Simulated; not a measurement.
# TiS: the cost of one run

Method: DFT LDA+U (U_eff = 1 eV on Ti d), plane waves, PAW.

2 further runs of the same task are left out: 2 that didn't finish. Runs told in other sessions of the task aren't counted.

**1. The system as given**

Symmetry: P4_2/mmc, No. 131, tetragonal system. The conventional cell has a = 4.354 Å, b = 4.354 Å, c = 5.421 Å, α = 90.00°, β = 90.00°, γ = 90.00°. Ti (site symmetry mmm) is surrounded by 4 S at 2.56 Å. Around S (site symmetry -4m2) lie 4 Ti at 2.56 Å.

Coordinates:

```xyz
8
Lattice="4.3539 0.0000 5.4206 0.0000 4.3539 5.4206 0.0000 0.0000 10.8412" Properties=species:S:1:pos:R:3 pbc="T T T"
Ti    0.0000    2.1769   10.8412
Ti    2.1769    0.0000    2.7103
S     0.0000    0.0000    1.3551
S     0.0000    0.0000    4.0654
Ti    0.0000    2.1769    5.4206
Ti    2.1769    0.0000    8.1309
S     0.0000    0.0000    6.7757
S     0.0000    0.0000    9.4860
```

An earlier series on this cell reached its lowest free state from «ferromagnetic start, free, symmetry kept, no search», perhaps among other starts.

**2. Site moments held (series factor 0.95; the input gives the size)**

The input, input.yaml:

```yaml
crystal:
  lattice:
    - [4.35387706, 0.0, 5.42058714]
    - [0.0, 4.35387706, 5.42058714]
    - [0.0, 0.0, 10.84117428]
  atoms:
    - { symbol: Ti, position: [0.0, 0.5, 0.75], spin: 1.31 }
    - { symbol: Ti, position: [0.5, 0.0, 0.0], spin: 1.31 }
    - { symbol: S, position: [0.0, 0.0, 0.125] }
    - { symbol: S, position: [0.0, 0.0, 0.375] }
    - { symbol: Ti, position: [0.0, 0.5, 0.25], spin: 1.31 }
    - { symbol: Ti, position: [0.5, 0.0, 0.5], spin: 1.31 }
    - { symbol: S, position: [0.0, 0.0, 0.625] }
    - { symbol: S, position: [0.0, 0.0, 0.875] }
basis:
  ecutwfc: 420
  ecutrho_ratio: 4
kpoints:
  mp_grid: { grid: [5, 5, 5] }
hamiltonian:
  xc: lda
  hubbard:
    sites:
      - { site: 0, l: d, u_eff: 1.0, starting_ns: [{ spin: up, occupation_matrix: s0up }, { spin: down, occupation_matrix: s0down }] }
      - { site: 1, l: d, u_eff: 1.0, starting_ns: [{ spin: up, occupation_matrix: s1up }, { spin: down, occupation_matrix: s1down }] }
      - { site: 4, l: d, u_eff: 1.0, starting_ns: [{ spin: up, occupation_matrix: s4up }, { spin: down, occupation_matrix: s4down }] }
      - { site: 5, l: d, u_eff: 1.0, starting_ns: [{ spin: up, occupation_matrix: s5up }, { spin: down, occupation_matrix: s5down }] }
    occupation_matrices:
      s0up:
        matrix:
          - [0.88725, 0.0, 0.0, -0.26789, 0.0]
          - [0.0, 0.02, 0.0, 0.0, 0.0]
          - [0.0, 0.0, 0.02, 0.0, 0.0]
          - [-0.26789, 0.0, 0.0, 0.10275, 0.0]
          - [0.0, 0.0, 0.0, 0.0, 0.97]
      s0down:
        matrix:
          - [0.02, 0.0, 0.0, 0.0, 0.0]
          - [0.0, 0.02, 0.0, 0.0, 0.0]
          - [0.0, 0.0, 0.02, 0.0, 0.0]
          - [0.0, 0.0, 0.0, 0.02, 0.0]
          - [0.0, 0.0, 0.0, 0.0, 0.02]
      s1up:
        matrix:
          - [0.88725, 0.0, 0.0, 0.26789, 0.0]
          - [0.0, 0.02, 0.0, 0.0, 0.0]
          - [0.0, 0.0, 0.02, 0.0, 0.0]
          - [0.26789, 0.0, 0.0, 0.10275, 0.0]
          - [0.0, 0.0, 0.0, 0.0, 0.97]
      s1down:
        matrix:
          - [0.02, 0.0, 0.0, 0.0, 0.0]
          - [0.0, 0.02, 0.0, 0.0, 0.0]
          - [0.0, 0.0, 0.02, 0.0, 0.0]
          - [0.0, 0.0, 0.0, 0.02, 0.0]
          - [0.0, 0.0, 0.0, 0.0, 0.02]
      s4up:
        matrix:
          - [0.88725, 0.0, 0.0, -0.26789, 0.0]
          - [0.0, 0.02, 0.0, 0.0, 0.0]
          - [0.0, 0.0, 0.02, 0.0, 0.0]
          - [-0.26789, 0.0, 0.0, 0.10275, 0.0]
          - [0.0, 0.0, 0.0, 0.0, 0.97]
      s4down:
        matrix:
          - [0.02, 0.0, 0.0, 0.0, 0.0]
          - [0.0, 0.02, 0.0, 0.0, 0.0]
          - [0.0, 0.0, 0.02, 0.0, 0.0]
          - [0.0, 0.0, 0.0, 0.02, 0.0]
          - [0.0, 0.0, 0.0, 0.0, 0.02]
      s5up:
        matrix:
          - [0.88725, 0.0, 0.0, 0.26789, 0.0]
          - [0.0, 0.02, 0.0, 0.0, 0.0]
          - [0.0, 0.0, 0.02, 0.0, 0.0]
          - [0.26789, 0.0, 0.0, 0.10275, 0.0]
          - [0.0, 0.0, 0.0, 0.0, 0.97]
      s5down:
        matrix:
          - [0.02, 0.0, 0.0, 0.0, 0.0]
          - [0.0, 0.02, 0.0, 0.0, 0.0]
          - [0.0, 0.0, 0.02, 0.0, 0.0]
          - [0.0, 0.0, 0.0, 0.02, 0.0]
          - [0.0, 0.0, 0.0, 0.0, 0.02]
    ns_hold: { iters: 8 }
scf:
  occupations: { method: gaussian, width: 0.05 }
  lower_state_search: "off"
  max_iter: 150
output:
  forces: true
  stress: true
  eigenvalues: true
  populations: true
  hubbard:
    sites:
      - { site: 0, l: d }
      - { site: 1, l: d }
      - { site: 4, l: d }
      - { site: 5, l: d }
magnetization:
  spin_polarized: true
  spin_locking: { lock_spins: true }
```

The typed matrices put 0.97 on the chosen orbitals and 0.02 on the others, and are held for 8 cycles. The lock stays on to the end, so the result is a constrained state unless its moments die out.

The run is started by

```bash
$ dft run input.yaml --threads 4 --pin off --max-ram 6144MiB --backend cpu --events-out ev --progress --plain --runs-dir out
```

What time and memory should one allow on 4 threads of Arm Neoverse N1, shared host?

About 37 s, with a peak of 0.86 GiB.
